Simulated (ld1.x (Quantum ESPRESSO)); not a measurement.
**An ultrasoft potential for iridium, from input to tests**

Do these settings give a usable potential? It is generated, then checked for transferability, scattering, ghosts and hardness.

The numbers are computed with ld1.x (Quantum ESPRESSO) 7.5 (LDA (PW92), scalar-relativistic, spin-unpolarised reference atom).

**1. Settings**

Typed settings, in words:

| Item | Value |
| --- | --- |
| element | iridium (Ir, Z = 77) |
| type | ultrasoft |
| frozen core | [Kr] 4d10 4f14 |
| valence charge | 17 |
| reference configuration | 5s2 5p6 5d7 6s2 6p0 |
| partial waves | 5s (bound): rcut 1.35, rcutus 1.70 bohr; 6s (bound): rcut 1.35, rcutus 1.70 bohr; 5p (bound): rcut 1.55, rcutus 2.15 bohr; 6p (bound, empty): rcut 1.55, rcutus 2.15 bohr; 5d (bound): rcut 1.50, rcutus 1.90 bohr; 5d channel at 3.55 Ry: rcut 1.50, rcutus 1.90 bohr |
| local potential | all-electron potential smoothed inside 1.50 bohr (lloc = -1) |
| core correction | Bessel-smoothed model core inside 1.10 bohr |
| augmentation charge | PSQ, inside the norm-conserving radii |

**2. Generation**

Ir.in

```
 &input
   title='Ir', zed=77., rel=1, dft='PW', iswitch=3,
   config='[Xe] 4f14 5d7 6s2 6p0',
   nld=3, rlderiv=2.35, eminld=-9.0, emaxld=5.0, deld=0.04
 /
 &inputp
   pseudotype=3, tm=.true., lloc=-1, rcloc=1.50,
   nlcc=.true., new_core_ps=.true., rcore=1.10,
   which_augfun='PSQ', rmatch_augfun_nc=.true.,
   file_pseudopw='Ir.UPF', file_wfcaegen='ae.wfc', file_wfcncgen='nc.wfc', file_beta='beta', file_chi='chi', file_wfcusgen='us.wfc'
 /
6
5S  1  0   2.00   0.00  1.35  1.70  0.0
6S  2  0   2.00   0.00  1.35  1.70  0.0
5P  2  1   6.00   0.00  1.55  2.15  0.0
6P  3  1   0.00   0.00  1.55  2.15  0.0
5D  3  2   7.00   0.00  1.50  1.90  0.0
5D  3  2   0.00   3.55  1.50  1.90  0.0
 &test
   configts(1)='5s2 5p6 5d7 6s2 6p0'
 /
```

Started as:

```
$ ld1.x < Ir.in > Ir.out
```

What the program wrote to Ir.out (without the banner and most projector matrices):

```text
     Program LD1 v.7.5
     --------------------------- All-electron run ----------------------------

     Ir
     scalar relativistic calculation

     atomic number is 77.00
     dft =PW   lsd =0 sic =0 latt =0  beta=0.20 tr2=1.0E-14
     Exchange-correlation= PW
                           (   1   4   0   0   0   0   0)
     mesh =1277 r(mesh) = 100.10249 a.u. xmin = -7.00 dx = 0.01250
     1 Ry =  13.60569312 eV, c = 137.03599908

     n l     nl                  e(Ry)          e(Ha)          e(eV)
     1 0     1S 1( 2.00)     -5591.5124     -2795.7562    -76076.4021
     2 0     2S 1( 2.00)      -978.2355      -489.1177    -13309.5718
     2 1     2P 1( 6.00)      -850.1016      -425.0508    -11566.2216
     3 0     3S 1( 2.00)      -228.7718      -114.3859     -3112.5995
     3 1     3P 1( 6.00)      -191.3141       -95.6570     -2602.9609
     4 0     4S 1( 2.00)       -48.7543       -24.3771      -663.3359
     4 1     4P 1( 6.00)       -36.4659       -18.2330      -496.1443
     3 2     3D 1(10.00)      -150.0329       -75.0164     -2041.3010
     5 0     5S 1( 2.00)        -7.2248        -3.6124       -98.2977
     5 1     5P 1( 6.00)        -4.0369        -2.0184       -54.9245
     4 2     4D 1(10.00)       -21.3783       -10.6892      -290.8667
     4 3     4F 1(14.00)        -4.5965        -2.2983       -62.5389
     5 2     5D 1( 7.00)        -0.5406        -0.2703        -7.3556
     6 0     6S 1( 2.00)        -0.4839        -0.2420        -6.5842
     6 1     6P 1( 0.00)        -0.0989        -0.0495        -1.3462

     final scf error:  6.0E-15 reached in  28 iterations

     Etot =  -35634.989436 Ry,  -17817.494718 Ha, -484838.730706 eV

     Ekin =   39618.091542 Ry,   19809.045771 Ha,  539031.595643 eV
     Encl =  -88452.404794 Ry,  -44226.202397 Ha,-1203456.275621 eV
     Eh   =   13871.341209 Ry,    6935.670605 Ha,  188729.211698 eV
     Exc  =    -672.017393 Ry,    -336.008697 Ha,   -9143.262425 eV

     normalization and overlap integrals

     s(1S/1S) =  1.000000  <r> =   0.0174  <r2> =    0.0004  r(max) =   0.0108
     s(2S/2S) =  1.000000  <r> =   0.0736  <r2> =    0.0064  r(max) =   0.0620
     s(2P/2P) =  1.000000  <r> =   0.0663  <r2> =    0.0054  r(max) =   0.0514
     s(3S/3S) =  1.000000  <r> =   0.1906  <r2> =    0.0415  r(max) =   0.1749
     s(3P/3P) =  1.000000  <r> =   0.1914  <r2> =    0.0425  r(max) =   0.1749
     s(4S/4S) =  1.000000  <r> =   0.4236  <r2> =    0.2025  r(max) =   0.3990
     s(4P/4P) =  1.000000  <r> =   0.4508  <r2> =    0.2311  r(max) =   0.4195
     s(3D/3D) =  1.000000  <r> =   0.1733  <r2> =    0.0352  r(max) =   0.1414
     s(5S/5S) =  1.000000  <r> =   0.9766  <r2> =    1.0710  r(max) =   0.8880
     s(5P/5P) =  1.000000  <r> =   1.1329  <r2> =    1.4540  r(max) =   1.0062
     s(4D/4D) =  1.000000  <r> =   0.4787  <r2> =    0.2651  r(max) =   0.4247
     s(4F/4F) =  1.000000  <r> =   0.5352  <r2> =    0.3510  r(max) =   0.3940
     s(5D/5D) =  1.000000  <r> =   1.7208  <r2> =    3.5710  r(max) =   1.3083
     s(6S/6S) =  1.000000  <r> =   2.8821  <r2> =    9.5138  r(max) =   2.3838
     s(6P/6P) =  1.000000  <r> =   4.4705  <r2> =   23.6944  r(max) =   3.4253

     ------------------------ End of All-electron run ------------------------

     --------------------- Generating US pseudopotential ---------------------

      Generating local potential from pseudized AE potential:
      Matching radius rcloc =   1.5000

      Local pseudo, rcloc= 1.501 Estimated cut-off energy=    11.23 Ry

      Computing core charge for nlcc:

       r > 1.11 : true rho core
      Core charge pseudized with two Bessel functions
      Integrated core pseudo-charge :   9.68
      Wfc-us  5S rcutus= 1.701  Estimated cut-off energy=    19.62 Ry
      Wfc-us  6S rcutus= 1.701  Estimated cut-off energy=    39.77 Ry
      Wfc-us  5P rcutus= 2.130  Estimated cut-off energy=    19.52 Ry
      Wfc-us  6P rcutus= 2.130  Estimated cut-off energy=    36.47 Ry
      Wfc-us  5D rcutus= 1.880  Estimated cut-off energy=    32.68 Ry
      Wfc-us  5D rcutus= 1.880  Estimated cut-off energy=    58.85 Ry

     Q pseudized with Bessel functions
     Expected ecutrho=     202.8152 due to l1=  2   l2=  2

     ------------------- End of pseudopotential generation -------------------

     [... the all-electron block is printed once more ...]


     Computing logarithmic derivative in   2.33956
     Computing logarithmic derivative in   2.33956
     Computing the partial wave expansion
     R is outside the sphere for l=    0 j= 0.00
     R is outside the sphere for l=    0 j= 0.00
     R is outside the sphere for l=    1 j= 0.00
     R is outside the sphere for l=    1 j= 0.00
     R is outside the sphere for l=    2 j= 0.00
     R is outside the sphere for l=    2 j= 0.00

     ---------------------- Testing the pseudopotential ----------------------

     Ir
     scalar relativistic calculation

     atomic number is 77.00   valence charge is 17.00
     dft =PW   lsd =0 sic =0 latt =0  beta=0.20 tr2=1.0E-14
     mesh =1277 r(mesh) = 100.10249 xmin = -7.00 dx = 0.01250

     n l     nl             e AE (Ry)        e PS (Ry)    De AE-PS (Ry)
     1 0     5S   1( 2.00)       -7.22475       -7.22470       -0.00005
     2 1     5P   1( 6.00)       -4.03688       -4.03683       -0.00005
     3 2     5D   1( 7.00)       -0.54062       -0.54060       -0.00003
     2 0     6S   1( 2.00)       -0.48393       -0.48392       -0.00001
     3 1     6P   1( 0.00)       -0.09895       -0.09894       -0.00000

     eps = 2.2E-16  iter =  8

     Etot =  -35634.989436 Ry,  -17817.494718 Ha, -484838.730706 eV
     Etotps =  -246.375210 Ry,    -123.187605 Ha,   -3352.105503 eV

     Ekin =      52.860187 Ry,      26.430093 Ha,     719.199479 eV
     Encl =    -486.684468 Ry,    -243.342234 Ha,   -6621.679515 eV
     Ehrt =     185.715677 Ry,      92.857838 Ha,    2526.790505 eV
     Ecxc =     -51.058877 Ry,     -25.529439 Ha,    -694.691414 eV
     (Ecc =     -21.464305 Ry,     -10.732153 Ha,    -292.036750 eV)
     Epseu=      52.792271 Ry,      26.396136 Ha,     718.275443 eV

     ---------------------- End of pseudopotential test ----------------------
```

Run time: 1.1 s. Hardware: 1 thread of Neoverse-V1, shared host. (Generation and the later configuration tests together.)

All-electron and pseudo partial waves u(r) = r·R(r), from the program's wave files:

| r (bohr) | 5s AE | 5s PS | 5d AE | 5d PS |
| --- | --- | --- | --- | --- |
| 0.108 | 0.3048 | 0.3049 | 0.2606 | 0.0019 |
| 0.215 | -0.0085 | 0.5888 | -0.0632 | 0.0144 |
| 0.322 | -0.6591 | 0.8383 | -0.3651 | 0.0462 |
| 0.430 | -0.3971 | 1.0418 | -0.3384 | 0.1028 |
| 0.538 | 0.2328 | 1.1872 | -0.1201 | 0.1845 |
| 0.645 | 0.7708 | 1.2698 | 0.1423 | 0.2859 |
| 0.752 | 1.0896 | 1.2920 | 0.3784 | 0.3997 |
| 0.860 | 1.2075 | 1.2586 | 0.5639 | 0.5165 |
| 0.968 | 1.1839 | 1.1787 | 0.6936 | 0.6240 |
| 1.075 | 1.0805 | 1.0658 | 0.7741 | 0.7117 |
| 1.182 | 0.9412 | 0.9325 | 0.8166 | 0.7742 |
| 1.290 | 0.7924 | 0.7904 | 0.8304 | 0.8089 |
| 1.398 | 0.6516 | 0.6525 | 0.8234 | 0.8166 |
| 1.505 | 0.5276 | 0.5284 | 0.8021 | 0.8025 |
| 1.612 | 0.4217 | 0.4218 | 0.7716 | 0.7734 |
| 1.720 | 0.3329 | 0.3329 | 0.7349 | 0.7357 |
| 1.828 | 0.2607 | 0.2607 | 0.6949 | 0.6949 |
| 1.935 | 0.2033 | 0.2033 | 0.6539 | 0.6539 |
| 2.042 | 0.1578 | 0.1578 | 0.6129 | 0.6129 |
| 2.150 | 0.1216 | 0.1216 | 0.5722 | 0.5722 |
| 2.258 | 0.0934 | 0.0934 | 0.5329 | 0.5329 |
| 2.365 | 0.0717 | 0.0717 | 0.4956 | 0.4956 |
| 2.472 | 0.0549 | 0.0549 | 0.4603 | 0.4603 |
| 2.580 | 0.0419 | 0.0419 | 0.4267 | 0.4267 |
| 2.688 | 0.0319 | 0.0319 | 0.3951 | 0.3951 |
| 2.795 | 0.0243 | 0.0243 | 0.3658 | 0.3658 |

**3. Transferability test**

Ir.test.in

```
 &input
   title='Ir', zed=77., rel=1, dft='PW', iswitch=2,
   config='[Xe] 4f14 5d7 6s2 6p0'
 /
 &test
   file_pseudo='Ir.UPF', nconf=10,
   configts(1)='5s2 5p6 5d7 6s2 6p0',
   configts(2)='5s2 5p6 5d7 6s1 6p0',
   configts(3)='5s2 5p6 5d7 6s0 6p0',
   configts(4)='5s2 5p6 5d6 6s0 6p0',
   configts(5)='5s2 5p6 5d7 6s0 6p2',
   configts(6)='5s2 5p5 5d7 6s2 6p0',
   configts(7)='5s2 5p6 5d8 6s1 6p0',
   configts(8)='5s2 5p6 5d6 6s2 6p0',
   configts(9)='5s2 5p6 5d7 6s2 6p0', lsdts(9)=1,
   configts(10)='5s2 5p6 5d7 6s1 6p0', lsdts(10)=1
 /
```

Started as:

```
$ ld1.x < Ir.test.in > Ir.test.out
```

Ir.test.out, the pseudopotential blocks:

```text
     ---------------------- Testing the pseudopotential ----------------------

     Ir
     scalar relativistic calculation

     atomic number is 77.00   valence charge is 17.00
     dft =PW   lsd =0 sic =0 latt =0  beta=0.20 tr2=1.0E-14
     mesh =1277 r(mesh) = 100.10249 xmin = -7.00 dx = 0.01250

     n l     nl             e AE (Ry)        e PS (Ry)    De AE-PS (Ry)
     1 0     5S   1( 2.00)       -7.22475       -7.22470       -0.00005
     2 1     5P   1( 6.00)       -4.03688       -4.03683       -0.00005
     3 2     5D   1( 7.00)       -0.54062       -0.54060       -0.00003
     2 0     6S   1( 2.00)       -0.48393       -0.48392       -0.00001
     3 1     6P   1( 0.00)       -0.09895       -0.09894       -0.00000

     eps = 2.4E-16  iter =  8

     Etot =  -35634.989436 Ry,  -17817.494718 Ha, -484838.730706 eV
     Etotps =  -246.375210 Ry,    -123.187605 Ha,   -3352.105503 eV

     Ekin =      52.860187 Ry,      26.430093 Ha,     719.199478 eV
     Encl =    -486.684468 Ry,    -243.342234 Ha,   -6621.679515 eV
     Ehrt =     185.715677 Ry,      92.857838 Ha,    2526.790505 eV
     Ecxc =     -51.058877 Ry,     -25.529439 Ha,    -694.691414 eV
     (Ecc =     -21.464305 Ry,     -10.732153 Ha,    -292.036750 eV)
     Epseu=      52.792271 Ry,      26.396136 Ha,     718.275443 eV

     ---------------------- End of pseudopotential test ----------------------
```

9 tests gave no usable energy difference (5s2 5p6 5d7 6s1 6p0; 5s2 5p6 5d7 6s0 6p0; 5s2 5p6 5d6 6s0 6p0; 5s2 5p6 5d7 6s0 6p2; others); the test run stopped with "negative norm?".

**4. Logarithmic derivatives**

Taken from the files of the generation run. The phase is arctan(r·u′/u) with u = r·R, unwrapped, with energies in Ry. A pole is an energy at which the radial function vanishes at the test radius. The pseudo phase is shifted by a multiple of π to meet the all-electron one at the reference energy. Levels narrower than the energy grid can be missing from the poles. Left out: p, d, where the overlap operator is not positive , so their phases aren't trusted. The last column is the largest difference on the grid between −1 and +1 Ry.

| channel | radius (bohr) | reference (Ry) | poles AE | poles PS | window around the reference with phases within 0.05 rad (Ry) | largest difference near zero (rad) |
| --- | --- | --- | --- | --- | --- | --- |
| s | 2.34 | -0.48 | -7.19, 3.01 | -7.19, 3.01 | the whole range | 0.000 |

Phases (rad) along the scan:

| E (Ry) | s AE | s PS |
| --- | --- | --- |
| -9.00 | 1.411 | 1.411 |
| -8.52 | 1.404 | 1.404 |
| -8.04 | 1.393 | 1.393 |
| -7.56 | 1.366 | 1.366 |
| -7.08 | -1.687 | -1.687 |
| -6.60 | -1.740 | -1.740 |
| -6.12 | -1.755 | -1.755 |
| -5.64 | -1.769 | -1.769 |
| -5.16 | -1.782 | -1.782 |
| -4.68 | -1.798 | -1.798 |
| -4.20 | -1.816 | -1.816 |
| -3.72 | -1.839 | -1.839 |
| -3.24 | -1.869 | -1.869 |
| -2.76 | -1.908 | -1.908 |
| -2.28 | -1.965 | -1.965 |
| -1.80 | -2.054 | -2.054 |
| -1.32 | -2.210 | -2.210 |
| -0.84 | -2.538 | -2.538 |
| -0.36 | -3.234 | -3.234 |
| 0.12 | -3.958 | -3.958 |
| 0.60 | -4.308 | -4.308 |
| 1.08 | -4.474 | -4.474 |
| 1.56 | -4.569 | -4.569 |
| 2.04 | -4.631 | -4.631 |
| 2.52 | -4.676 | -4.676 |
| 3.00 | -4.712 | -4.712 |
| 3.48 | -4.742 | -4.742 |
| 3.96 | -4.770 | -4.769 |
| 4.44 | -4.797 | -4.796 |
| 4.92 | -4.825 | -4.824 |

**5. Plane-wave convergence, by spherical Bessel functions**

A separate test, outside the generator: the pseudo-atom's Hamiltonian at the reference potential is diagonalised in spherical Bessel functions j_l(qr) that vanish at 20 bohr, with q² up to the cutoff.

No cutoffs are read. The overlap operator is not positive in p, d (lowest eigenvalue -0.324), so the test is not defined there. The ghost test is not conclusive.

**6. Results**

| quantity | value |
| --- | --- |
| cutoffs | not determined |
| bound ghosts | not determined |
| configuration tests | no usable energy difference |
| largest phase difference near zero energy, channels read | 0.000 rad |
| lowest eigenvalue of the overlap (Bessel basis) | -0.324 (p) |
| density cutoff estimated by the generator | 203 Ry |

**Reading.** The overlap operator is not positive definite in p, d, so a plane-wave run would break down once the basis is large enough. The test run broke off, so later configurations gave nothing; no test gave an energy difference. No cutoffs are read. Ghosts could not be judged. Near zero energy the phases of the channels with partial waves that could be evaluated agree within 0.001 rad. These are tests on the free atom; a crystal test is still owed.
